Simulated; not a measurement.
# Ag3F: a trial structure relaxed, part 3 of 3

Aim: relax Ag3F from this start, anti-AlF3 type (R-3c, No. 167), and see where it ends.

DFT PBE, scalar-relativistic, plane waves, PAW. The steps go on from the part before.

### Step 4. Relaxing cell and atoms

Input file input.yaml:

```yaml
crystal:
  lattice:
    - [2.9793408142, 1.7201232211, 4.5385202097]
    - [-2.9793408142, 1.7201232211, 4.5385202097]
    - [0.0, -3.4402464421, 4.5385202097]
  atoms:
    - { symbol: Ag, position: [0.0203487099, 0.4796512901, 0.75] }
    - { symbol: Ag, position: [0.75, 0.0203487099, 0.4796512901] }
    - { symbol: Ag, position: [0.4796512901, 0.75, 0.0203487099] }
    - { symbol: Ag, position: [0.9796512901, 0.5203487099, 0.25] }
    - { symbol: Ag, position: [0.25, 0.9796512901, 0.5203487099] }
    - { symbol: Ag, position: [0.5203487099, 0.25, 0.9796512901] }
    - { symbol: F, position: [0.5, 0.5, 0.5] }
    - { symbol: F, position: [0.0, 0.0, 0.0] }
basis:
  ecutwfc: 420
kpoints:
  mp_grid: { grid: [12, 12, 12] }
hamiltonian:
  xc: pbe
scf:
  occupations: { method: gaussian, width: 0.1 }
output:
  forces: true
  stress: true
  eigenvalues: true
relax:
  adjacent_minimum: "off"
  f_tol: 0.01
  max_steps: 80
  cell: { stress_tol: 0.05 }
```

Launch:

```console
dft run input.yaml --threads 1 --pin off --max-ram 2560MiB --backend cpu --events-out ev --progress --plain --runs-dir out
```

Log:

```text
Warning: RAYON_NUM_THREADS=1 ignored (pool sized by the plan → 1); use --threads N
Engine: dft, aarch64-unknown-linux-gnu
Pseudopotentials: kind: paw
Pseudopotential: Ag, paw, valence charge 19, recommended cutoff 420 eV (normal), Ag.paw
Pseudopotential: F, paw, valence charge 7, recommended cutoff 420 eV (normal), F.paw
Functional definition: PBE
  parameter kappa = 0.804
  parameter beta = 0.06672455060314922
  exchange = pbe_x(kappa = kappa, mu = beta*pi^2/3)
  correlation = pbe_c(beta = beta)
Crystal: 8 atoms, lattice volume = 139.555 Å³
Basis set: ecut = 420 eV, 2721 PW (Γ), exchange–correlation on 80×80×80 points (8 copies of the dense FFT grid, shifted against one another)
Bands: 77, of which v1, the nominal top of the filled ones, is band 64 counted from 1 (63 counted from 0)
Symmetry: 12 space group operations
Space group: R-3c (ITA 167), of the structure as read, at distance tolerance 5.2e-5 Å
k-points: 189 of 1728
Non-local potential: Ag, projectors of the file, l = 0: 3, l = 1: 2, l = 2: 2, l = 3: 1
Non-local potential: F, projectors of the file, l = 0: 2, l = 1: 2, l = 2: 1
PAW form: soft (Blöchl's): semilocal exchange-correlation on the pseudo side does not see the compensation charge
PAW one-centre angular grid: Ag, 590 points (default); XC on 64 Gauss nodes
PAW one-centre angular grid: F, 110 points (default); XC on 64 Gauss nodes
Initial density: superposition of atomic densities (neutral atoms: chi_scale 0, normalization atom), corrected by the library's trained network
Initial wavefunctions: pseudopotential atomic-orbital guess
Functional: x = pbe(κ = 0.804, μ = 0.2195149727645171), c = pbe(β = 0.06672455060314922)
SCF iter   1: F=—  HF=-47157.342147 eV  |F-HF|=—  |Δ(HF+E_count)|=         —  Δρ=1.83e-3  dr2=1.95e-3  ethr=1.77e-3  ⟨swp⟩=5.2  Hψ=45177  notcnv=0  defer=560
preconditioner: auto → Kerker (q_TF=auto, 2.689 Å⁻¹)  [metal: Δε(μ)=0.004 eV  Ē_g=10.735 eV  σ=0.100 eV  W_gap=0.02  n_scr=56 (ndim 8)  ℏωp=28.1 eV  f_vac=0.003  D(μ)=1.31/eV (n_scr^D=0)]
SCF iter   2: F=—  HF=-47157.345906 eV  |F-HF|=—  |Δ(HF+E_count)|=   3.76e-3  Δρ=1.03e-3  dr2=6.91e-4  ethr=1.52e-6  ⟨swp⟩=3.3  Hψ=35444  notcnv=0  defer=610
SCF iter   3: F=—  HF=-47157.346587 eV  |F-HF|=—  |Δ(HF+E_count)|=   6.80e-4  Δρ=1.89e-4  dr2=3.70e-5  ethr=5.40e-7  ⟨swp⟩=2.0  Hψ=20524  notcnv=0  defer=610
SCF iter   4: F=—  HF=-47157.346620 eV  |F-HF|=—  |Δ(HF+E_count)|=   3.35e-5  Δρ=7.42e-5  dr2=7.63e-6  ethr=2.89e-8  ⟨swp⟩=2.0  Hψ=20901  notcnv=0  defer=610
SCF iter   5: F=—  HF=-47157.346623 eV  |F-HF|=—  |Δ(HF+E_count)|=   3.11e-6  Δρ=2.28e-5  dr2=6.82e-7  ethr=5.96e-9  ⟨swp⟩=2.0  Hψ=20693  notcnv=0  defer=610
SCF iter   6: F=-47157.346624 eV  HF=-47157.346624 eV  |F-HF|=3.69e-8  |Δ(HF+E_count)|=   3.91e-7  Δρ=6.41e-6  dr2=6.06e-8  ethr=7.81e-11  ⟨swp⟩=9.5  Hψ=62577  notcnv=0
SCF 1 converged in 6 iterations: F = -47157.346624 eV  dr2 = 6.06e-8
relax step   1: F+E_penalty+E_count = -47157.34662379 eV  Δ(F+E_penalty+E_count) = +0.000e0 eV  max|allowed force component| = 1.970e-3 eV/Å  Δτ_max = 0.0000 Å  P = +0.172 GPa  Ω = 139.555 Å³  (6 SCF iters, dr2 threshold 1.00e-7 eV, accepted)
Crystal: 8 atoms, lattice volume = 139.959 Å³
Initial density: handed on by an earlier stage of this run
Initial wavefunctions: those handed on with the density
iter 1 solved again at ethr=4.24e-7 eV; its pass at ethr=3.10e-3 eV (dr2=5.43e-4 eV) is discarded
SCF iter   1: F=—  HF=-47157.346568 eV  |F-HF|=—  |Δ(HF+E_count)|=         —  Δρ=4.53e-4  dr2=5.27e-4  ethr=4.24e-7  ⟨swp⟩=2.1  Hψ=55950  notcnv=0
preconditioner: auto → Kerker (q_TF=auto, 2.688 Å⁻¹)  [metal: Δε(μ)=0.005 eV  Ē_g=10.722 eV  σ=0.100 eV  W_gap=0.03  n_scr=56 (ndim 8)  ℏωp=28.1 eV  f_vac=0.003  D(μ)=1.31/eV (n_scr^D=6)]
SCF iter   2: F=—  HF=-47157.346476 eV  |F-HF|=—  |Δ(HF+E_count)|=   9.21e-5  Δρ=2.29e-4  dr2=1.30e-4  ethr=4.12e-7  ⟨swp⟩=2.0  Hψ=21279  notcnv=0
SCF iter   3: F=—  HF=-47157.346454 eV  |F-HF|=—  |Δ(HF+E_count)|=   2.23e-5  Δρ=1.15e-4  dr2=6.33e-5  ethr=1.02e-7  ⟨swp⟩=1.1  Hψ=14567  notcnv=0
SCF iter   4: F=—  HF=-47157.346434 eV  |F-HF|=—  |Δ(HF+E_count)|=   1.97e-5  Δρ=4.36e-5  dr2=2.10e-6  ethr=4.95e-8  ⟨swp⟩=2.0  Hψ=20295  notcnv=0
SCF iter   5: F=—  HF=-47157.346434 eV  |F-HF|=—  |Δ(HF+E_count)|=   2.59e-7  Δρ=1.43e-5  dr2=2.58e-7  ethr=1.64e-9  ⟨swp⟩=2.9  Hψ=26587  notcnv=0
SCF iter   6: F=-47157.346434 eV  HF=-47157.346434 eV  |F-HF|=1.21e-8  |Δ(HF+E_count)|=   1.69e-8  Δρ=5.27e-6  dr2=2.75e-8  ethr=1.20e-10  ⟨swp⟩=4.4  Hψ=46254  notcnv=0
SCF 2 converged in 6 iterations: F = -47157.346434 eV  dr2 = 2.75e-8
relax step   2: F+E_penalty+E_count = -47157.34643440 eV  Δ(F+E_penalty+E_count) = +1.894e-4 eV  max|allowed force component| = 8.459e-3 eV/Å  Δτ_max = 0.0002 Å  P = -0.064 GPa  Ω = 139.959 Å³  energy of the carried Pulay correction = -5.692e-4 eV  (6 SCF iters, dr2 threshold 1.54e-7 eV, accepted)
Crystal: 8 atoms, lattice volume = 139.853 Å³
iter 1 solved again at ethr=3.37e-8 eV; its pass at ethr=3.10e-3 eV (dr2=4.32e-5 eV) is discarded
SCF iter   1: F=—  HF=-47157.346691 eV  |F-HF|=—  |Δ(HF+E_count)|=         —  Δρ=1.61e-4  dr2=3.40e-5  ethr=3.37e-8  ⟨swp⟩=2.0  Hψ=54059  notcnv=0
preconditioner: auto → Kerker (q_TF=auto, 2.688 Å⁻¹)  [metal: Δε(μ)=0.004 eV  Ē_g=10.724 eV  σ=0.100 eV  W_gap=0.02  n_scr=56 (ndim 8)  ℏωp=28.1 eV  f_vac=0.003  D(μ)=1.30/eV (n_scr^D=0)]
SCF iter   2: F=—  HF=-47157.346702 eV  |F-HF|=—  |Δ(HF+E_count)|=   1.16e-5  Δρ=7.58e-5  dr2=9.14e-6  ethr=2.65e-8  ⟨swp⟩=1.0  Hψ=14553  notcnv=0
SCF iter   3: F=—  HF=-47157.346687 eV  |F-HF|=—  |Δ(HF+E_count)|=   1.54e-5  Δρ=2.01e-5  dr2=1.13e-6  ethr=7.14e-9  ⟨swp⟩=2.3  Hψ=21435  notcnv=0
SCF iter   4: F=—  HF=-47157.346687 eV  |F-HF|=—  |Δ(HF+E_count)|=   2.65e-7  Δρ=7.79e-6  dr2=1.29e-7  ethr=8.85e-10  ⟨swp⟩=2.1  Hψ=20627  notcnv=0
iter 5 did not close the SCF: its close was put off for the readings that it lacked (scf_convergence_deferred on its scf_iter line)
SCF iter   5: F=-47157.346687 eV  HF=-47157.346687 eV  |F-HF|=2.32e-9  |Δ(HF+E_count)|=   2.93e-8  Δρ=3.11e-6  dr2=1.22e-8  ethr=1.01e-10  ⟨swp⟩=2.8  Hψ=22365  notcnv=0
SCF iter   6: F=-47157.346687 eV  HF=-47157.346687 eV  |F-HF|=2.76e-10  |Δ(HF+E_count)|=  3.64e-10  Δρ=9.11e-7  dr2=1.29e-9  ethr=9.57e-12  ⟨swp⟩=1.2  Hψ=37691  notcnv=0
SCF 3 converged in 6 iterations: F = -47157.346687 eV  dr2 = 1.29e-9
relax step   3: F+E_penalty+E_count = -47157.34668653 eV  Δ(F+E_penalty+E_count) = -2.521e-4 eV  max|allowed force component| = 1.510e-3 eV/Å  Δτ_max = 0.0011 Å  P = -0.015 GPa  Ω = 139.853 Å³  energy of the carried Pulay correction = -4.131e-4 eV  (6 SCF iters, dr2 threshold 2.49e-8 eV, accepted)
Initial wavefunctions: pseudopotential atomic-orbital guess (no wavefunctions were taken with the density)
iter 1 solved again at ethr=1.12e-8 eV; its pass at ethr=3.10e-3 eV (dr2=1.44e-5 eV) is discarded
SCF iter   1: F=—  HF=-47157.347133 eV  |F-HF|=—  |Δ(HF+E_count)|=         —  Δρ=2.25e-5  dr2=9.35e-8  ethr=1.12e-8  ⟨swp⟩=3.9  Hψ=84170  notcnv=0
preconditioner: auto → Kerker (q_TF=auto, 2.688 Å⁻¹)  [metal: Δε(μ)=0.005 eV  Ē_g=10.725 eV  σ=0.100 eV  W_gap=0.03  n_scr=56 (ndim 8)  ℏωp=28.1 eV  f_vac=0.003  D(μ)=1.31/eV (n_scr^D=0)]
SCF iter   2: F=—  HF=-47157.347144 eV  |F-HF|=—  |Δ(HF+E_count)|=   1.16e-5  Δρ=1.13e-5  dr2=2.27e-8  ethr=7.30e-11  ⟨swp⟩=2.0  Hψ=22065  notcnv=0
SCF iter   3: F=—  HF=-47157.347145 eV  |F-HF|=—  |Δ(HF+E_count)|=   1.60e-7  Δρ=1.19e-6  dr2=9.08e-10  ethr=1.77e-11  ⟨swp⟩=2.0  Hψ=22112  notcnv=0
SCF iter   4: F=—  HF=-47157.347145 eV  |F-HF|=—  |Δ(HF+E_count)|=   1.20e-9  Δρ=2.11e-7  dr2=1.06e-10  ethr=1.00e-12  ⟨swp⟩=2.3  Hψ=21992  notcnv=0
iter 5 did not close the SCF: its close was put off for the readings that it lacked (scf_convergence_deferred on its scf_iter line)
SCF iter   5: F=-47157.347145 eV  HF=-47157.347145 eV  |F-HF|=4.37e-11  |Δ(HF+E_count)|=  7.28e-12  Δρ=1.09e-7  dr2=2.78e-11  ethr=1.00e-12  ⟨swp⟩=1.0  Hψ=14553  notcnv=0
iter 6 did not close the SCF: its close was put off for the readings that it lacked (scf_convergence_deferred on its scf_iter line)
SCF iter   6: F=-47157.347145 eV  HF=-47157.347145 eV  |F-HF|=0.00e0  |Δ(HF+E_count)|=    0.00e0  Δρ=3.12e-8  dr2=1.55e-12  ethr=1.00e-12  ⟨swp⟩=1.0  Hψ=14553  notcnv=0
iter 7 did not close the SCF: its close was put off for the readings that it lacked (scf_convergence_deferred on its scf_iter line)
SCF iter   7: F=-47157.347145 eV  HF=-47157.347145 eV  |F-HF|=2.18e-11  |Δ(HF+E_count)|=  1.46e-11  Δρ=7.64e-9  dr2=6.18e-14  ethr=1.00e-12  ⟨swp⟩=1.0  Hψ=14553  notcnv=0
iter 8 did not close the SCF: its close was put off for the readings that it lacked (scf_convergence_deferred on its scf_iter line)
SCF iter   8: F=-47157.347145 eV  HF=-47157.347145 eV  |F-HF|=1.46e-11  |Δ(HF+E_count)|=    0.00e0  Δρ=2.28e-9  dr2=6.23e-15  ethr=1.00e-12  ⟨swp⟩=1.0  Hψ=14553  notcnv=0
SCF iter   9: F=-47157.347145 eV  HF=-47157.347145 eV  |F-HF|=0.00e0  |Δ(HF+E_count)|=    0.00e0  Δρ=4.93e-10  dr2=3.06e-16  ethr=1.00e-12  ⟨swp⟩=1.0  Hψ=29984  notcnv=0
SCF 4 converged in 9 iterations: F = -47157.347145 eV  dr2 = 3.06e-16
relax step   4: F+E_penalty+E_count = -47157.34714452 eV  Δ(F+E_penalty+E_count) = -4.580e-4 eV  max|allowed force component| = 1.523e-3 eV/Å  Δτ_max = 0.0000 Å  P = -0.011 GPa  Ω = 139.853 Å³  stress off target by 3.18e-2 GPa  SCF on the basis re-selected at this cell (its energy is not comparable with the rows above)  (9 SCF iters)
basis re-selected at this cell: Δ(F+E_penalty+E_count) = -4.580e-4 eV, ΔP = +0.004 GPa vs the last step (what re-selecting the basis moved, of the pressure what is left beyond the Pulay correction that the steps carried, after the strain that the cell walked since its last selection, with what the two solves' SCF thresholds leave and, on support functions, any second-order correction that the steps lacked; it is no measure of the basis error at this ecutwfc). This SCF's stress stands 3.18e-2 GPa from its target on what of the cell is left free (relax.cell.stress_tol is 5.00e-2 GPa) and its largest allowed force component is 1.52e-3 eV/Å (relax.f_tol is 1.00e-2 eV/Å): within both
SCF converged after 9 iterations
Free energy (F): -47157.347145 eV
Harris-Foulkes:  -47157.347145 eV  (|F-HF|=0.00e0)
Internal energy: -47157.340618 eV  (E = F + TS)
E sigma→0 (E₀):  -47157.343881 eV
Entropy (-TS):   -0.006527 eV (-0.816 meV/atom)
Fermi energy:    12.310052 eV
--- Per-component energies (eV) ---
  E_band       = -1857.129288
  E_kinetic    = 3574.639797
  E_local      = -16262.245228  (includes V_loc(G=0)·N_el)
  E_nonlocal   = 636.102943
  E_hartree    = 7206.036623
  E_xc         = -1262.115459
  E_vxc        = -1604.591121  (∫ρ·V_xc dr)
  E_paw        = -23820.359589  (= ΣΔE_a)
  E_vpaw       = -2613.114739  (= ΣTr[D̂ρ^β])
  E_aug_tail   = 0.005815  (compensation charges beyond the density's cutoff)
  E_ewald      = -17229.405521
  E_smearing   = -0.006527  (= −TS)
  E_closure    = 0.000000  (closes the sum)
  Σ components = -47157.347145   (vs F -47157.347145, Δ=0.00e0)
--- Forces (eV/Å), atoms counted from 1 ---
  atom   1  Ag    -0.00152310     0.00000000     0.00000000
  atom   2  Ag     0.00076155    -0.00131904     0.00000000
  atom   3  Ag     0.00076155     0.00131904    -0.00000000
  atom   4  Ag     0.00152310    -0.00000000    -0.00000000
  atom   5  Ag    -0.00076155     0.00131904    -0.00000000
  atom   6  Ag    -0.00076155    -0.00131904     0.00000000
  atom   7  F      0.00000000     0.00000000    -0.00000000
  atom   8  F      0.00000000    -0.00000000     0.00000000
  max |Σ_I F_I| component: 9.87e-18 eV/Å
--- Stress (GPa, compression-positive) ---
       -0.000097       0.000000       0.000000
        0.000000      -0.000097      -0.000000
        0.000000      -0.000000      -0.031815
  P = ⅓ Tr σ = -0.0107 GPa (-0.107 kbar)
--- Band table (eV; the first three rows and the last of 189) ---
  k-point 0: bands = ["-78.8473", "-78.8380", "-78.8380", "-78.8375", "-78.8326", "-78.8326", "-42.4320", "-42.4320", "-42.4299", "-42.3941", "-42.3777", "-42.3424", "-42.3424", "-42.3272", "-42.3272", "-42.3248", "-42.3103", "-42.3103", "-42.2825", "-42.2820", "-42.2820", "-42.2818", "-42.2818", "-42.2730", "-10.6567", "-10.6228", "6.5411", "6.5602", "6.5602", "6.7485", "6.7485", "6.9900", "7.0931", "7.4514", "7.4514", "7.7543", "7.8431", "7.9509", "7.9683", "7.9683", "8.4041", "8.4041", "8.5108", "8.5108", "8.6228", "8.6228", "8.8046", "8.8712", "8.9576", "9.2467", "9.2467", "9.3066", "9.4761", "9.5517", "9.5517", "9.5942", "9.5942", "9.6125", "9.9205", "9.9205", "10.3829", "10.4113", "10.4113", "14.3891", "14.4194", "14.4355", "14.4355", "16.6877", "16.6877", "16.7501", "16.7501", "19.0362", "19.0362", "19.3058", "19.5584", "20.6297", "21.3059"]
  k-point 1: bands = ["-78.8471", "-78.8387", "-78.8379", "-78.8369", "-78.8327", "-78.8326", "-42.4320", "-42.4313", "-42.4290", "-42.3938", "-42.3782", "-42.3427", "-42.3420", "-42.3274", "-42.3270", "-42.3255", "-42.3104", "-42.3104", "-42.2843", "-42.2842", "-42.2822", "-42.2798", "-42.2798", "-42.2730", "-10.6560", "-10.6233", "6.5063", "6.5578", "6.5638", "6.7349", "6.7443", "7.0372", "7.1217", "7.4530", "7.4718", "7.7631", "7.8497", "7.9315", "7.9411", "7.9695", "8.3431", "8.3787", "8.4840", "8.5580", "8.6402", "8.6782", "8.8458", "8.8991", "8.9863", "9.2311", "9.2383", "9.3097", "9.4592", "9.5394", "9.5503", "9.5954", "9.6120", "9.6370", "9.8895", "9.9254", "10.3454", "10.3731", "10.3995", "13.6941", "14.4372", "14.4439", "15.1335", "16.5506", "16.6978", "16.7367", "16.7786", "18.5534", "19.2695", "19.3299", "20.0590", "20.8186", "21.4889"]
  k-point 2: bands = ["-78.8468", "-78.8396", "-78.8377", "-78.8363", "-78.8329", "-78.8327", "-42.4319", "-42.4309", "-42.4247", "-42.3930", "-42.3795", "-42.3447", "-42.3411", "-42.3289", "-42.3264", "-42.3258", "-42.3110", "-42.3109", "-42.2868", "-42.2867", "-42.2816", "-42.2782", "-42.2779", "-42.2732", "-10.6539", "-10.6248", "6.4163", "6.5544", "6.6224", "6.6981", "6.7291", "7.0472", "7.2652", "7.4559", "7.5208", "7.7974", "7.8655", "7.8749", "7.8932", "7.9815", "8.2512", "8.3239", "8.4408", "8.6522", "8.6624", "8.7806", "8.9104", "8.9595", "9.0557", "9.2012", "9.2346", "9.3243", "9.4494", "9.5121", "9.5126", "9.6126", "9.6504", "9.6550", "9.8353", "9.9480", "10.2270", "10.2773", "10.3812", "13.0070", "14.4419", "14.5771", "15.5856", "16.2667", "16.5618", "16.8543", "17.0463", "17.9797", "19.3771", "19.9093", "20.7096", "21.3581", "21.9624"]
  k-point 188: bands = ["-78.8424", "-78.8424", "-78.8353", "-78.8353", "-78.8353", "-78.8353", "-42.3883", "-42.3883", "-42.3855", "-42.3855", "-42.3855", "-42.3855", "-42.3759", "-42.3759", "-42.3194", "-42.3194", "-42.3194", "-42.3194", "-42.2830", "-42.2830", "-42.2830", "-42.2830", "-42.2771", "-42.2771", "-10.6377", "-10.6377", "6.6061", "6.6061", "6.6061", "6.6061", "6.7428", "6.7428", "7.7863", "7.7863", "8.0279", "8.0279", "8.0279", "8.0279", "8.1061", "8.1061", "8.5630", "8.5630", "8.5630", "8.5630", "8.6019", "8.6019", "8.8950", "8.8950", "8.8950", "8.8950", "9.1785", "9.1785", "9.4096", "9.4096", "9.4096", "9.4096", "9.6595", "9.6595", "9.6595", "9.6595", "10.0352", "10.0352", "10.4029", "10.4029", "15.1480", "15.1480", "15.1480", "15.1480", "15.9982", "15.9982", "19.7935", "19.7935", "19.7935", "19.7935", "22.6993", "22.6993", "24.5595"]
--- Relaxed structure (3 steps of the walk, 3 accepted, 1 SCFs on fresh bases) ---
  F+E_penalty+E_count = -47157.34714452 eV   max|allowed force component| = 1.523e-3 eV/Å   (the final SCF, on the basis selected at the relaxed cell)
  cell:  # Å, volume = 139.8532 Å³
    - [2.9860420319599417, 1.7239921709802366, 4.527827192365207]
    - [-2.9860420319599417, 1.7239921709802366, 4.527827192365207]
    - [3.761879692276178e-34, -3.4479843419105913, 4.5278271923842]
  atoms:
    - { symbol: Ag, position: [0.020121821127511152, 0.4798781788724888, 0.75] }
    - { symbol: Ag, position: [0.7500000000000002, 0.020121821127511097, 0.47987817887248896] }
    - { symbol: Ag, position: [0.47987817887248896, 0.7500000000000001, 0.020121821127511152] }
    - { symbol: Ag, position: [0.9798781788724888, 0.5201218211275114, 0.2500000000000001] }
    - { symbol: Ag, position: [0.25000000000000006, 0.9798781788724888, 0.5201218211275113] }
    - { symbol: Ag, position: [0.5201218211275113, 0.25, 0.9798781788724888] }
    - { symbol: F, position: [0.5000000000000001, 0.5000000000000001, 0.5] }
    - { symbol: F, position: [-1.0084211950142093e-21, -5.5572553168278525e-21, 6.565676511809201e-21] }
```

Run time: 8.1 min. Hardware: 1 thread of Arm Neoverse V1, shared host; peak memory 1.4 GiB.

The steps of the relaxation:

```
step  E - E(step 1) (eV/cell)  largest force component (eV/Å)  pressure (GPa)  volume (Å³)
   1                   0.0000                          0.0020            0.17       139.55
   2                   0.0002                          0.0085           -0.06       139.96
   3                  -0.0001                          0.0015           -0.01       139.85
   4                  -0.0005                          0.0015           -0.01       139.85
```

Step 1 is the start. Step 4 repeats the geometry before it on a plane-wave basis chosen anew for that cell, so its energy need not be comparable with the rows above.

Lengths and angles in the start's conventional setting:

|  | before | after | change |
| --- | --- | --- | --- |
| a (Å) | 5.959 | 5.972 | +0.2 % |
| b (Å) | 5.959 | 5.972 | +0.2 % |
| c (Å) | 13.616 | 13.583 | -0.2 % |
| volume (Å³/atom) | 17.44 | 17.48 | +0.2 % |
| shortest distance (Å) | 2.474 | 2.478 | +0.2 % |
| space group (0.01 Å) | R-3c | R-3c | same |

The run keeps the 12 symmetry operations of the start, so it could not have lowered the symmetry.

### Step 5. Changing settings: n_extra_bands 4

Input file input.yaml:

```yaml
crystal:
  lattice:
    - [2.986042032, 1.723992171, 4.5278271924]
    - [-2.986042032, 1.723992171, 4.5278271924]
    - [0.0, -3.4479843419, 4.5278271924]
  atoms:
    - { symbol: Ag, position: [0.0201218211, 0.4798781789, 0.75] }
    - { symbol: Ag, position: [0.75, 0.0201218211, 0.4798781789] }
    - { symbol: Ag, position: [0.4798781789, 0.75, 0.0201218211] }
    - { symbol: Ag, position: [0.9798781789, 0.5201218211, 0.25] }
    - { symbol: Ag, position: [0.25, 0.9798781789, 0.5201218211] }
    - { symbol: Ag, position: [0.5201218211, 0.25, 0.9798781789] }
    - { symbol: F, position: [0.5, 0.5, 0.5] }
    - { symbol: F, position: [0.0, 0.0, 0.0] }
basis:
  ecutwfc: 420
kpoints:
  mp_grid: { grid: [12, 12, 12] }
hamiltonian:
  xc: pbe
scf:
  occupations: { method: gaussian, width: 0.1 }
  n_extra_bands: 4
output:
  forces: true
  eigenvalues: true
  stress: true
```

Launch:

```console
dft run input.yaml --threads 1 --pin off --max-ram 2560MiB --backend cpu --events-out ev --progress --plain --runs-dir out
```

Log (excerpt; [...] marks lines left out):

```text
Warning: RAYON_NUM_THREADS=1 ignored (pool sized by the plan → 1); use --threads N
scf.n_extra_bands = 4 over 64 filled bands (N_el = 128.0): the run solves 68 bands
[...]
Pseudopotentials: kind: paw
Pseudopotential: Ag, paw, valence charge 19, recommended cutoff 420 eV (normal), Ag.paw
Pseudopotential: F, paw, valence charge 7, recommended cutoff 420 eV (normal), F.paw
Functional definition: PBE
[...]
Crystal: 8 atoms, lattice volume = 139.853 Å³
[...]
  atom   5  Ag    -0.00074065     0.00128285    -0.00000000
  atom   6  Ag    -0.00074065    -0.00128285     0.00000000
  atom   7  F      0.00000000     0.00000000     0.00000000
  atom   8  F      0.00000000    -0.00000000     0.00000000
[...]
--- Stress (GPa, compression-positive) ---
       -0.000029       0.000000      -0.000000
        0.000000      -0.000029      -0.000000
        0.000000      -0.000000      -0.031869
  P = ⅓ Tr σ = -0.0106 GPa (-0.106 kbar)
--- Band table (eV; the first three rows and the last of 189) ---
[...]
```

Wall time 95 s (1 thread of Arm Neoverse V1, shared host); peak memory 1.2 GiB.

| run | ending | energy change | pressure (GPa) | gap (eV) | force (eV/Å) | cycles | time |
| --- | --- | --- | --- | --- | --- | --- | --- |
| step 4 | converged | 0 | 0.0 | 0.00 | 0.00 | - | 8.1 min |
| variant | converged | 0.0 meV/atom | 0.0 | 0.00 | 0.00 | 7 | 95 s |

Same state: the changed band count leaves the energy within 0.5 meV/atom.

### Step 6. Results

The summary covers parts 1 to 3. Changes of volume or cell count from the first structure of part 1.

Formation energies count from the elements, computed with the same settings in runs not shown here.

| quantity | value |
| --- | --- |
| cell (conventional) | a = 5.972 Å, b = 5.972 Å, c = 13.583 Å, α = 90.00°, β = 90.00°, γ = 120.00° |
| space group | R-3c (No. 167) |
| volume | 17.48 Å³/atom |
| gap on the mesh | none (metal) |
| formation energy from the elements | -0.356 eV/atom |

What this shows: The space group stayed R-3c, and from the first guess the volume went from 17.50 to 17.48 Å³/atom. With -0.36 eV/atom it lies under the elements, which doesn't yet make it stable against other compounds of them. The final runs have no spin polarisation, so no magnetic state was tried and one may lie lower.
